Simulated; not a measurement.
# InBi: one crystal by all-electron and frozen-core methods

Aim: solve InBi at one geometry with all-electron LAPW, PAW on the default files and datasets made for this crystal, and see where they agree.

The COD entry's cell or inner coordinates are ideal or old and differ from later refinements, so a difference from it is no clean test against experiment.

Program: an electronic-structure code. Level of theory: DFT PBE, scalar-relativistic. These are calculated values, not measurements.

### Step 1. The system as given

Symmetry: P4/nmm, No. 129, tetragonal system. The conventional cell has a = 4.972 Å, b = 4.972 Å, c = 4.830 Å, α = 90.00°, β = 90.00°, γ = 90.00°. In (site symmetry -4m2) has 4 Bi at 3.11 Å and 4 In at 3.52 Å as nearest neighbours. Bi (site symmetry 4mm) has 4 In at 3.11 Å as nearest neighbours.

Structure file:

```
In Bi
1.0
     4.97200    0.00000    0.00000
     0.00000    4.97200    0.00000
     0.00000    0.00000    4.83000
In Bi
2 2
Direct
  0.00000 0.00000 0.00000
  0.50000 0.50000 0.00000
  0.00000 0.50000 0.38550
  0.50000 0.00000 0.61450
```

The cell is a deposited one (Crystallography Open Database entry 1527698); the temperature and pressure of the measurement aren't taken into account, and nothing was relaxed.

Atoms are numbered in the order of the input: In1, In2, Bi3, Bi4.

### Step 2. All-electron LAPW

File input.yaml:

```yaml
crystal:
  lattice:
    - [4.972, 0.0, 0.0]
    - [0.0, 4.972, 0.0]
    - [0.0, 0.0, 4.83]
  atoms:
    - { symbol: In, position: [0.0, 0.0, 0.0] }
    - { symbol: In, position: [0.5, 0.5, 0.0] }
    - { symbol: Bi, position: [0.0, 0.5, 0.3855] }
    - { symbol: Bi, position: [0.5, 0.0, 0.6145] }
kpoints:
  mp_grid: { grid: [8, 8, 8] }
  band_path:
    path:
      - [0.0, 0.0, 0.0]
      - [0.0, 0.5, 0.0]
      - [0.5, 0.5, 0.0]
      - [0.0, 0.0, 0.0]
      - [0.0, 0.0, 0.5]
      - [0.0, 0.5, 0.5]
      - [0.5, 0.5, 0.5]
      - [0.0, 0.0, 0.5]
      - [0.0, 0.5, 0.0]
    npoints: 8
scf:
  occupations: { method: fermi_dirac, width: 0.03 }
hamiltonian:
  xc: pbe
  pseudopotentials: { kind: all_electron, lapw: { basis_error: 0.001 } }
output:
  forces: true
  stress: true
  eigenvalues: true
  populations: true
  dos: { projected: true, de: 0.2, e_range: [-14, 8] }
```

### Step 3. PAW on the default files

Changes to input.yaml since step 2:

```diff
@@ -28,3 +28,3 @@
   xc: pbe
-  pseudopotentials: { kind: all_electron, lapw: { basis_error: 0.001 } }
+  pseudopotentials: { kind: paw }
 output:
@@ -33,3 +33,5 @@
   eigenvalues: true
+  efg: { contact_densities: true }
   populations: true
+  bader: true
   dos: { projected: true, de: 0.2, e_range: [-14, 8] }
```

### Step 4. Datasets made for this crystal

Changes to input.yaml since step 3:

```diff
@@ -28,3 +28,3 @@
   xc: pbe
-  pseudopotentials: { kind: paw }
+  pseudopotentials: { kind: all_electron, datasets: crystal }
 output:
@@ -34,4 +34 @@
   efg: { contact_densities: true }
-  populations: true
-  bader: true
-  dos: { projected: true, de: 0.2, e_range: [-14, 8] }
```

(Steps that only read results are left out.)

**Question.** What will these runs give? Wanted: pressure; gap; largest force; Bader charges.

As calculated:

| quantity | value |
| --- | --- |
| pressure | LAPW 2.20, PAW 2.19, crystal datasets 2.20 GPa |
| gap (LAPW) | none |
| largest force | LAPW 0.305, PAW 0.305, crystal datasets 0.305 eV/Å |
| Bader charges (PAW) | In1 +0.21, Bi3 -0.21 e |

What this shows: The pressure of 2.2 GPa pushes the cell to expand, with the atoms held in place. Bands cross the Fermi level: the crystal is a metal at this level. Bi 6p carries the largest share, 57 %, of the projected states within 0.3 eV of the Fermi level. The projection holds only the free atom's occupied shells (In 5s, In 5p, Bi 6s, Bi 6p in this range). The field gradient at Bi3, the largest by crystal datasets, is -13.99 by PAW and -14.03 by crystal datasets (10²¹ V/m²), within 5 %. No spin–orbit coupling: at heavy atoms the gradients can be off by tens of per cent for that reason. In pressure, PAW differs from LAPW by -0.01 GPa. The forces differ by at most 1 meV/Å in a component, on a largest force of 0.305 eV/Å. The price, with the outputs that each input asks for: 60 s for LAPW against 35 s for PAW, about 1.7 to one. Spin-orbit coupling is left out, though the cell holds Bi; in elements this heavy it can shift bands and gaps by tenths of an eV.

Run times: 3 timed runs behind this (inputs of 4 atoms) took 33 to 60 s of wall time each, on one thread (processor not recorded). The program was a development build.
